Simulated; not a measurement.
# 1T-SnS2 monolayer: molecular dynamics

Purpose: to see how the atoms of the slab or sheet move when hot. The start is relaxed first. Runs: 70 steps of 2 fs under a Nosé-Hoover thermostat at 700 K; 90 steps of 3 fs under a Langevin thermostat at 1400 K. The slab cell is 2×2, 1 layer thick.

Program: an electronic-structure code. Level of theory: DFT PBE, plane waves, PAW, scalar-relativistic, no spin polarisation. These are calculated values, not measurements.

## 1. Starting point

The cell holds 12 atoms (S8Sn4): a = 7.400 Å, b = 7.400 Å, c = 14.900 Å, α = 90.00°, β = 90.00°, γ = 120.00°.

Structure file:

```xyz
12
Lattice="7.4000 0.0000 0.0000 -3.7000 6.4086 0.0000 0.0000 0.0000 14.9000" Properties=species:S:1:pos:R:3 pbc="T T T"
Sn    0.0000    0.0000    2.4500
S     1.8500    1.0681    3.9000
S     0.0000    2.1362    1.0000
Sn   -1.8500    3.2043    2.4500
S     0.0000    4.2724    3.9000
S    -1.8500    5.3405    1.0000
Sn    3.7000    0.0000    2.4500
S     5.5500    1.0681    3.9000
S     3.7000    2.1362    1.0000
Sn    1.8500    3.2043    2.4500
S     3.7000    4.2724    3.9000
S     1.8500    5.3405    1.0000
```

## 2. Relaxing the start

Input file input.yaml:

```yaml
accuracy: low
crystal:
  lattice:
    - [7.4, 0.0, 0.0]
    - [-3.7, 6.408588, 0.0]
    - [0.0, 0.0, 14.9]
  atoms:
    - { symbol: Sn, position: [0.0, 0.0, 0.1644295] }
    - { symbol: S, position: [0.3333333, 0.1666667, 0.261745] }
    - { symbol: S, position: [0.1666667, 0.3333333, 0.0671141] }
    - { symbol: Sn, position: [0.0, 0.5, 0.1644295] }
    - { symbol: S, position: [0.3333333, 0.6666667, 0.261745] }
    - { symbol: S, position: [0.1666667, 0.8333333, 0.0671141] }
    - { symbol: Sn, position: [0.5, 0.0, 0.1644295] }
    - { symbol: S, position: [0.8333333, 0.1666667, 0.261745] }
    - { symbol: S, position: [0.6666667, 0.3333333, 0.0671141] }
    - { symbol: Sn, position: [0.5, 0.5, 0.1644295] }
    - { symbol: S, position: [0.8333333, 0.6666667, 0.261745] }
    - { symbol: S, position: [0.6666667, 0.8333333, 0.0671141] }
basis:
  ecutwfc: 420.0
kpoints:
  mp_grid: { grid: [2, 2, 1] }
hamiltonian:
  xc: pbe
scf:
  occupations: { method: fermi_dirac, width: 0.02 }
  lower_state_search: "off"
relax:
  f_tol: 0.08
  max_steps: 25
  adjacent_minimum: "off"
output:
  write_density: true
  write_potential: true
  elf: true
  volumetric_format: npy
```

On the command line:

```
> dft run input.yaml --threads 1 --pin off --max-ram 3072MiB --backend cpu --events-out ev --progress --plain --runs-dir out
```

What it wrote, cut to the lines that bear on the results:

```text
Warning: RAYON_NUM_THREADS=1 ignored (pool sized by the plan → 1); use --threads N
[...]
Pseudopotentials: kind: paw
Pseudopotential: Sn, paw, valence charge 14, recommended cutoff 420 eV (normal), Sn.paw
Pseudopotential: S, paw, valence charge 6, recommended cutoff 420 eV (normal), S.paw
Functional definition: PBE
[...]
Crystal: 12 atoms, lattice volume = 706.611 Å³
Basis set: ecut = 420 eV, 13825 PW (Γ), exchange–correlation on 100×100×200 points (8 copies of the dense FFT grid, shifted against one another)
Bands: 64, of which v1, the nominal top of the filled ones, is band 52 counted from 1 (51 counted from 0)
Symmetry: 48 space group operations
Space group: P-3m1 (ITA 164), of the structure as read, at distance tolerance 8.9e-5 Å
k-points: 2 of 4
[...]
SCF iter   1: F=—  HF=-31317.609190 eV  |F-HF|=—  |Δ(HF+E_count)|=         —  Δρ=8.66e-4  dr2=1.23e-2  ethr=1.77e-3  ⟨swp⟩=9.5  Hψ=662  notcnv=0
[...]
relax step   1: F+E_penalty+E_count = -31317.60627593 eV  Δ(F+E_penalty+E_count) = +0.000e0 eV  max|allowed force component| = 2.622e-1 eV/Å  Δτ_max = 0.0000 Å  (6 SCF iters, dr2 threshold 1.00e-4 eV, accepted)
[...]
relax step   2: F+E_penalty+E_count = -31317.59549877 eV  Δ(F+E_penalty+E_count) = +1.078e-2 eV  max|allowed force component| = 3.042e-1 eV/Å  Δτ_max = 0.0559 Å  (6 SCF iters, rejected (line search))
[...]
--- Forces (eV/Å), atoms counted from 1 ---
  atom   1  Sn     0.00000000     0.00000000    -0.00000000
  atom   2  S     -0.00000000     0.00000000     0.00889884
  atom   3  S     -0.00000000    -0.00000000    -0.00889884
  atom   4  Sn     0.00000000     0.00000000     0.00000000
  atom   5  S     -0.00000000     0.00000000     0.00889884
  atom   6  S     -0.00000000    -0.00000000    -0.00889884
  atom   7  Sn     0.00000000    -0.00000000    -0.00000000
  atom   8  S      0.00000000     0.00000000     0.00889884
[...]
--- Band table (eV) ---
[...]
--- Relaxed structure (3 steps of the walk, 2 accepted, 0 SCFs on fresh bases) ---
  F+E_penalty+E_count = -31317.63280211 eV   max|allowed force component| = 8.899e-3 eV/Å
  atoms:
    - { symbol: Sn, position: [-3.835268219355831e-36, 9.860920433541336e-36, 0.1644295333333334] }
    - { symbol: S, position: [0.3333333333333333, 0.16666666666666669, 0.2633939285613515] }
    - { symbol: S, position: [0.16666666666666669, 0.3333333333333333, 0.06546513810531522] }
    - { symbol: Sn, position: [0.0, 0.5, 0.1644295333333334] }
    - { symbol: S, position: [0.3333333333333333, 0.6666666666666666, 0.2633939285613515] }
    - { symbol: S, position: [0.16666666666666669, 0.8333333333333334, 0.06546513810531522] }
    - { symbol: Sn, position: [0.5, -5.1652440366168904e-36, 0.1644295333333334] }
    - { symbol: S, position: [0.8333333333333334, 0.16666666666666669, 0.2633939285613515] }
    - { symbol: S, position: [0.6666666666666666, 0.3333333333333333, 0.06546513810531522] }
    - { symbol: Sn, position: [0.5, 0.5, 0.1644295333333334] }
    - { symbol: S, position: [0.8333333333333333, 0.6666666666666666, 0.2633939285613515] }
    - { symbol: S, position: [0.6666666666666666, 0.8333333333333334, 0.06546513810531522] }
```

Wall time 15 s (1 thread of Arm Neoverse V2, shared host); peak memory 0.73 GiB.

Relaxation path:

| step | energy from step 1 (eV/cell) | largest force component (eV/Å) |
| --- | --- | --- |
| 1 | 0.0000 | 0.2622 |
| 2x | 0.0108 | 0.3042 |
| 3 | -0.0265 | 0.0089 |

Step 1 is the start. 1 step was tried and not accepted (marked x).

The largest move, 0.02 Å, is shared by several atoms, S6 among them.

## 3. Run 1

70 steps of 2 fs under a Nosé-Hoover thermostat at 700 K, from the relaxed start.

Input file input.yaml:

```yaml
accuracy: low
crystal:
  lattice:
    - [7.4, 0.0, 0.0]
    - [-3.7, 6.408588, 0.0]
    - [0.0, 0.0, 14.9]
  atoms:
    - { symbol: Sn, position: [0.0, 0.0, 0.16442953] }
    - { symbol: S, position: [0.33333333, 0.16666667, 0.26339393] }
    - { symbol: S, position: [0.16666667, 0.33333333, 0.06546514] }
    - { symbol: Sn, position: [0.0, 0.5, 0.16442953] }
    - { symbol: S, position: [0.33333333, 0.66666667, 0.26339393] }
    - { symbol: S, position: [0.16666667, 0.83333333, 0.06546514] }
    - { symbol: Sn, position: [0.5, 0.0, 0.16442953] }
    - { symbol: S, position: [0.83333333, 0.16666667, 0.26339393] }
    - { symbol: S, position: [0.66666667, 0.33333333, 0.06546514] }
    - { symbol: Sn, position: [0.5, 0.5, 0.16442953] }
    - { symbol: S, position: [0.83333333, 0.66666667, 0.26339393] }
    - { symbol: S, position: [0.66666667, 0.83333333, 0.06546514] }
basis:
  ecutwfc: 420.0
kpoints:
  mp_grid: { grid: [2, 2, 1] }
hamiltonian:
  xc: pbe
scf:
  occupations: { method: fermi_dirac, width: 0.02 }
  lower_state_search: "off"
md:
  timestep: 2
  n_steps: 70
  ensemble: nvt_nose_hoover
  temperature: 700.0
  initial_velocities: maxwell_boltzmann
  seed: 412741
  nose_hoover: { tau: 50.0, chain_length: 3 }
```

On the command line:

```
> dft run input.yaml --threads 1 --pin off --max-ram 3072MiB --backend cpu --events-out ev --progress --plain --runs-dir out
```

What it wrote, cut to the lines that bear on the results:

```text
Warning: md: disabling space-group detection — thermal motion breaks the input geometry's symmetry, so no spatial operation reduces the k-mesh or symmetrises the density; time reversal is kept, so that k and −k are solved as one point where they differ and the mesh holds both, and exact [...]
Warning: RAYON_NUM_THREADS=1 ignored (pool sized by the plan → 1); use --threads N
[...]
Pseudopotentials: kind: paw
Pseudopotential: Sn, paw, valence charge 14, recommended cutoff 420 eV (normal), Sn.paw
Pseudopotential: S, paw, valence charge 6, recommended cutoff 420 eV (normal), S.paw
Functional definition: PBE
[...]
Crystal: 12 atoms, lattice volume = 706.611 Å³
Basis set: ecut = 420 eV, 13825 PW (Γ), exchange–correlation on 100×100×200 points (8 copies of the dense FFT grid, shifted against one another)
Bands: 64, of which v1, the nominal top of the filled ones, is band 52 counted from 1 (51 counted from 0)
Symmetry: 1 space group operations
k-points: 4
[...]
SCF iter   1: F=—  HF=-31317.635615 eV  |F-HF|=—  |Δ(HF+E_count)|=         —  Δρ=8.94e-4  dr2=1.44e-2  ethr=1.77e-3  ⟨swp⟩=10.0  Hψ=1366  notcnv=0  defer=1
[...]
md step     0: t =     0.00 fs  T =   700.0 K  F+E_penalty+E_count = -31317.63280211 eV  E_kin = 0.995302 eV  conserved = -31316.63750012 eV  (9 SCF iters)
[...]
md step     3: t =     6.00 fs  T =   653.8 K  F+E_penalty+E_count = -31317.56680544 eV  E_kin = 0.929583 eV  conserved = -31316.63738477 eV  (8 SCF iters)
[...]
md step     6: t =    12.00 fs  T =   530.8 K  F+E_penalty+E_count = -31317.38958208 eV  E_kin = 0.754725 eV  conserved = -31316.63696794 eV  (2 SCF iters)
[...]
md step     9: t =    18.00 fs  T =   374.3 K  F+E_penalty+E_count = -31317.16043218 eV  E_kin = 0.532156 eV  conserved = -31316.63638794 eV  (3 SCF iters)
[...]
md step    12: t =    24.00 fs  T =   239.9 K  F+E_penalty+E_count = -31316.95893019 eV  E_kin = 0.341077 eV  conserved = -31316.63589330 eV  (3 SCF iters)
md step    13: t =    26.00 fs  T =   208.6 K  F+E_penalty+E_count = -31316.91049518 eV  E_kin = 0.296618 eV  conserved = -31316.63579335 eV  (2 SCF iters)
md step    14: t =    28.00 fs  T =   186.2 K  F+E_penalty+E_count = -31316.87450663 eV  E_kin = 0.264799 eV  conserved = -31316.63573878 eV  (3 SCF iters)
```

## 4. The output, continued: dynamics from the start

The log, continued, cut to the lines that bear on the results:

```text
md step    15: t =    30.00 fs  T =   173.4 K  F+E_penalty+E_count = -31316.85184854 eV  E_kin = 0.246578 eV  conserved = -31316.63573300 eV  (2 SCF iters)
[...]
md step    29: t =    58.00 fs  T =   494.9 K  F+E_penalty+E_count = -31317.09847033 eV  E_kin = 0.703655 eV  conserved = -31316.63688039 eV  (3 SCF iters)
[...]
md step    43: t =    86.00 fs  T =   370.3 K  F+E_penalty+E_count = -31316.73261255 eV  E_kin = 0.526536 eV  conserved = -31316.63565964 eV  (3 SCF iters)
[...]
md step    57: t =   114.00 fs  T =   655.3 K  F+E_penalty+E_count = -31316.93731231 eV  E_kin = 0.931812 eV  conserved = -31316.63631836 eV  (2 SCF iters)
[...]
md step    69: t =   138.00 fs  T =   508.0 K  F+E_penalty+E_count = -31316.55453817 eV  E_kin = 0.722337 eV  conserved = -31316.63532554 eV  (3 SCF iters)
[...]
md step    70: t =   140.00 fs  T =   510.5 K  F+E_penalty+E_count = -31316.54364063 eV  E_kin = 0.725847 eV  conserved = -31316.63529161 eV  (9 SCF iters)
SCF converged after 9 iterations
Free energy (F): -31316.543641 eV
[...]
E sigma→0 (E₀):  -31316.543641 eV
Fermi energy:    -0.997501 eV
[...]
--- Forces (eV/Å), atoms counted from 1 ---
  atom   1  Sn     0.39438137    -1.05110976     0.67699537
  atom   2  S      0.98555622    -0.10292327    -0.58803350
  atom   3  S     -0.11091227     1.10237617    -1.14470594
  atom   4  Sn    -0.36262723    -0.42082908     0.19763094
  atom   5  S     -0.32963946     0.87149187     0.33957178
  atom   6  S      0.21400432     0.35169123     0.14955148
  atom   7  Sn    -0.05508494    -1.08031982     0.88393035
  atom   8  S     -0.65398051     0.24386109    -0.30614567
[...]
--- MD trajectory: 70 steps, t = 0.0 → 140.0 fs ---
  final state: T = 510.5 K   F+E_penalty+E_count = -31316.54364063 eV   E_kin = 0.725847 eV
  conserved energy: peak-to-peak 2.209e-3 eV (1.840e-4 eV/atom) over 140.0 fs
```

Run time: 6.8 min. Hardware: 1 thread of Arm Neoverse V2, shared host; peak memory 0.86 GiB.

## 5. Frames and traces

The trajectory, every 6 steps (energies from step 0); msd is the mean square displacement from the start, the centre of mass held:

| time (fs) | T (K) | potential energy change (meV/atom) | conserved energy change (meV/atom) | msd S (Å²) | msd Sn (Å²) |
| --- | --- | --- | --- | --- | --- |
| 0.0 | 700 | 0.0 | 0.00 | 0.000 | 0.000 |
| 12.0 | 531 | 20.3 | 0.04 | 0.006 | 0.002 |
| 24.0 | 240 | 56.2 | 0.13 | 0.018 | 0.007 |
| 36.0 | 192 | 64.3 | 0.13 | 0.023 | 0.012 |
| 48.0 | 390 | 47.5 | 0.05 | 0.021 | 0.016 |
| 60.0 | 494 | 46.4 | 0.06 | 0.021 | 0.020 |
| 72.0 | 391 | 66.7 | 0.14 | 0.028 | 0.022 |
| 84.0 | 356 | 75.9 | 0.16 | 0.035 | 0.022 |
| 96.0 | 500 | 64.5 | 0.11 | 0.035 | 0.022 |
| 108.0 | 639 | 55.8 | 0.09 | 0.033 | 0.024 |
| 120.0 | 633 | 64.5 | 0.11 | 0.034 | 0.026 |
| 132.0 | 532 | 83.5 | 0.16 | 0.040 | 0.028 |
| 140.0 | 510 | 90.8 | 0.18 | 0.043 | 0.029 |

time (fs), T (K) and a bar:
```
      0.0        700 ##############################
      6.0        654 ###########################
     12.0        531 ####################
     18.0        374 ###########
     24.0        240 ####
     30.0        173 
     36.0        192 #
     42.0        279 ######
     48.0        390 ############
     54.0        473 #################
     60.0        494 ##################
     66.0        455 ################
     74.0        372 ###########
     80.0        344 ##########
     86.0        370 ###########
     92.0        441 ###############
     98.0        530 ####################
    104.0        606 #########################
    110.0        649 ###########################
    116.0        652 ###########################
    122.0        618 #########################
    128.0        565 ######################
    134.0        520 ####################
    140.0        510 ###################
```

## 6. Snapshots as a file

Extended XYZ, with forces in eV/Å:

```xyz
12
Lattice="7.400 0.000 0.000 -3.700 6.409 0.000 0.000 0.000 14.900" Properties=species:S:1:pos:R:3:forces:R:3 pbc="T T T" time_fs=18.0 T=374 dE=0.4724
Sn   -0.069   -0.059    2.452    1.028    1.073    0.523
S     1.812    1.206    3.863    0.295   -1.103    0.261
S    -0.053    2.278    0.999    0.219   -0.633   -0.540
Sn   -1.826    3.241    2.443   -0.034   -0.304    0.795
S     0.077    4.236    4.014   -0.371    0.471   -0.609
S    -1.849    5.341    0.980   -0.090    0.275   -0.176
Sn    3.684   -0.057    2.439   -0.129    0.685    1.078
S     5.647    1.055    3.947   -0.737    0.149   -0.247
S     3.661    2.218    0.978    0.521   -0.555   -0.279
Sn    1.887    3.193    2.413   -0.525    0.098    0.566
S     3.726    4.288    3.927    0.207   -0.145    0.129
S     1.868    5.350    1.092   -0.386   -0.010   -1.501
12
Lattice="7.400 0.000 0.000 -3.700 6.409 0.000 0.000 0.000 14.900" Properties=species:S:1:pos:R:3:forces:R:3 pbc="T T T" time_fs=36.0 T=192 dE=0.7712
Sn   -0.115   -0.094    2.467    1.413    1.322    0.329
S     1.800    1.244    3.825    0.322   -1.442    0.520
S    -0.086    2.365    0.975    0.449   -0.796   -0.495
Sn   -1.803    3.270    2.454   -0.159   -0.472    0.692
S     0.121    4.242    4.050   -0.433    0.506   -0.731
S    -1.858    5.367    0.970   -0.210    0.289   -0.061
Sn    3.664   -0.098    2.453   -0.043    1.029    1.049
S     5.679    1.055    3.948   -0.941    0.200   -0.161
S     3.670    2.250    0.957    0.644   -0.644   -0.155
Sn    1.913    3.185    2.387   -0.714    0.261    0.325
S     3.771    4.290    3.941    0.064   -0.194    0.143
S     1.852    5.359    1.077   -0.392   -0.057   -1.454
12
Lattice="7.400 0.000 0.000 -3.700 6.409 0.000 0.000 0.000 14.900" Properties=species:S:1:pos:R:3:forces:R:3 pbc="T T T" time_fs=52.0 T=451 dE=0.5268
Sn   -0.128   -0.098    2.488    0.884    0.926   -0.487
S     1.815    1.164    3.830    0.098   -0.601    0.364
S    -0.081    2.383    0.912    0.376   -0.629    0.260
Sn   -1.783    3.289    2.481   -0.125   -0.605   -0.269
S     0.130    4.289    4.024   -0.202    0.034   -0.351
S    -1.884    5.416    0.956   -0.207    0.030    0.242
Sn    3.644   -0.115    2.491    0.274    1.171   -0.045
S     5.631    1.072    3.935   -0.593    0.053   -0.048
S     3.732    2.228    0.924    0.206   -0.352    0.454
Sn    1.922    3.182    2.369   -0.453    0.019   -0.266
S     3.820    4.276    3.966   -0.365   -0.083    0.034
S     1.804    5.363    0.942    0.107    0.036    0.113
12
Lattice="7.400 0.000 0.000 -3.700 6.409 0.000 0.000 0.000 14.900" Properties=species:S:1:pos:R:3:forces:R:3 pbc="T T T" time_fs=70.0 T=412 dE=0.7585
Sn   -0.122   -0.078    2.504    0.278    0.475   -0.874
S     1.841    1.006    3.873   -0.432    0.690    0.326
S    -0.040    2.346    0.857    0.164   -0.407    0.992
Sn   -1.761    3.297    2.508   -0.283   -0.555   -1.108
S     0.122    4.348    3.961    0.172   -0.863    0.384
S    -1.936    5.481    0.959    0.000   -0.357    0.314
Sn    3.625   -0.105    2.537    0.544    1.301   -1.611
S     5.516    1.097    3.914    0.251   -0.173    0.150
S     3.831    2.166    0.926   -0.351    0.025    0.763
Sn    1.922    3.179    2.340    0.013   -0.150   -0.641
S     3.846    4.250    4.002   -0.762    0.070   -0.227
S     1.751    5.371    0.779    0.407   -0.055    1.531
12
Lattice="7.400 0.000 0.000 -3.700 6.409 0.000 0.000 0.000 14.900" Properties=species:S:1:pos:R:3:forces:R:3 pbc="T T T" time_fs=88.0 T=390 dE=0.8824
Sn   -0.107   -0.043    2.500   -0.155    0.182   -0.297
S     1.829    0.893    3.953   -0.559    1.098    0.120
S     0.022    2.262    0.888   -0.137   -0.325    0.751
Sn   -1.745    3.291    2.511   -0.511   -0.211   -0.675
S     0.128    4.335    3.922    0.210   -0.908    0.344
S    -1.992    5.517    0.991    0.411   -0.679   -0.080
Sn    3.619   -0.061    2.548    0.392    0.719   -1.580
S     5.413    1.110    3.906    0.987   -0.210    0.393
S     3.906    2.098    0.997   -0.697    0.262    0.105
Sn    1.922    3.173    2.291    0.351    0.159   -0.058
S     3.802    4.228    4.017   -0.711    0.097   -0.643
S     1.731    5.373    0.744    0.419   -0.182    1.619
12
Lattice="7.400 0.000 0.000 -3.700 6.409 0.000 0.000 0.000 14.900" Properties=species:S:1:pos:R:3:forces:R:3 pbc="T T T" time_fs=104.0 T=606 dE=0.6844
Sn   -0.096   -0.005    2.488   -0.250   -0.132    0.662
S     1.775    0.872    4.038   -0.042    0.689   -0.521
S     0.071    2.153    0.979   -0.485   -0.165   -0.254
Sn   -1.740    3.280    2.499   -0.483    0.107    0.330
S     0.150    4.248    3.912   -0.115   -0.183   -0.162
S    -2.013    5.497    1.017    0.710   -0.769   -0.382
Sn    3.621   -0.001    2.523   -0.032   -0.328   -0.026
S     5.391    1.105    3.930    1.009   -0.119    0.299
S     3.923    2.054    1.074   -0.685    0.448   -0.957
Sn    1.930    3.170    2.243    0.398    0.503    1.053
S     3.701    4.214    3.979   -0.309    0.041   -0.786
S     1.747    5.362    0.841    0.284   -0.093    0.744
12
Lattice="7.400 0.000 0.000 -3.700 6.409 0.000 0.000 0.000 14.900" Properties=species:S:1:pos:R:3:forces:R:3 pbc="T T T" time_fs=122.0 T=618 dE=0.8096
Sn   -0.087    0.037    2.492    0.139   -0.888    1.407
S     1.706    0.909    4.093    0.592    0.126   -0.912
S     0.087    2.012    1.062   -0.462    0.668   -1.375
Sn   -1.747    3.269    2.492   -0.373    0.080    0.852
S     0.164    4.125    3.888   -0.462    0.478   -0.198
S    -1.974    5.403    1.016    0.589   -0.404   -0.199
Sn    3.623    0.063    2.494   -0.257   -1.115    1.370
S     5.453    1.088    3.982    0.229    0.057   -0.180
S     3.882    2.043    1.079   -0.223    0.470   -1.460
Sn    1.948    3.178    2.212   -0.263    0.095    1.581
S     3.553    4.200    3.866    0.587    0.011   -0.003
S     1.791    5.343    1.022   -0.098    0.423   -0.883
12
Lattice="7.400 0.000 0.000 -3.700 6.409 0.000 0.000 0.000 14.900" Properties=species:S:1:pos:R:3:forces:R:3 pbc="T T T" time_fs=140.0 T=510 dE=1.0892
Sn   -0.074    0.059    2.531    0.394   -1.051    0.677
S     1.690    0.966    4.066    0.986   -0.103   -0.588
S     0.060    1.923    1.023   -0.111    1.102   -1.145
Sn   -1.764    3.258    2.504   -0.363   -0.421    0.198
S     0.137    4.039    3.847   -0.330    0.872    0.340
S    -1.873    5.263    0.996    0.214    0.352    0.150
Sn    3.619    0.103    2.496   -0.055   -1.080    0.884
S     5.543    1.076    4.025   -0.654    0.244   -0.306
S     3.813    2.073    0.950    0.067   -0.014   -0.395
Sn    1.958    3.187    2.216   -1.438   -0.858    0.243
S     3.456    4.190    3.751    1.768    0.192    1.610
S     1.829    5.365    1.136   -0.478    0.766   -1.667
```

On run 1: Against a set 700 K the second half averages 512 K with a spread of 107 K (in equilibrium 12 atoms would scatter by about 172 K, over a far longer run); 70 meV/atom has gone into potential energy, and a thermostat that acts over some 50 fs has not made it up in 140 fs. The conserved energy strays from its start by at most 0.18 meV/atom, 0.3 % of the mean kinetic energy, which is good for a step of 2 fs. No atom gets farther than 0.31 Å from its start, with the drift of the whole removed, against a typical distance of 2.6 Å between sites at the start.

(Continued in part 2 of 2.)
